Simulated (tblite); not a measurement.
# C3H12OSi3: the cost of one run

The runs use tblite 0.8.0 and PySCF 2.14.0, with density-fitted response routines of our own; the level of theory stands in each step. All values are computed, except where a source is named. Atoms are numbered from 0 throughout.

## 1. The starting structure

19 atoms, charge 0, multiplicity 1; geometry from: force field or distance geometry start.

Bonds of the start (Å): C0–C1 1.50, C1–O2 1.22, C1–Si3 1.84, Si3–C4 1.85, C4–Si5 1.86, C4–Si6 1.86, C0–H7 1.11, C0–H8 1.11, C0–H9 1.10, Si3–H10 1.50, Si3–H11 1.49, C4–H12 1.13, Si5–H13 1.47, Si5–H14 1.49, Si5–H15 1.48, Si6–H16 1.47, Si6–H17 1.45, Si6–H18 1.50.

## 2. Geometry optimisation with GFN2-xTB

Job settings and geometry (Å):

```
{"job": {"kind": "relax", "xc": "GFN2-xTB", "basis": "xTB"}, "charge": 0, "multiplicity": 1}
C      2.939000     0.170200    -0.818800
C      1.786700     0.353500     0.122100
O      1.715600     1.325100     0.857000
Si     0.507800    -0.973300     0.164600
C     -1.211000    -0.369300    -0.148100
Si    -2.213200    -0.686200     1.385300
Si    -1.292700     1.396100    -0.715500
H      2.883500    -0.882200    -1.175600
H      2.861600     0.880300    -1.668100
H      3.906800     0.245400    -0.303500
H      0.590800    -1.799100     1.411900
H      0.836400    -1.933200    -0.923900
H     -1.650500    -1.013200    -0.961100
H     -2.225100    -2.130800     1.654200
H     -1.687000     0.075400     2.548900
H     -3.588700    -0.208600     1.104000
H     -1.680400     1.445600    -2.128700
H     -0.062100     2.109400    -0.459300
H     -2.427300     2.004300     0.047100
```

Started as:

```sh
OMP_NUM_THREADS=1 python probes_run.py task.json out
```

This one command runs all jobs of the session in turn.

**Question.** How long does this first job take on 1 thread of Arm Neoverse V2, shared host, and how much memory does it need?

About 1.4 s, with a peak of 0.18 GiB.
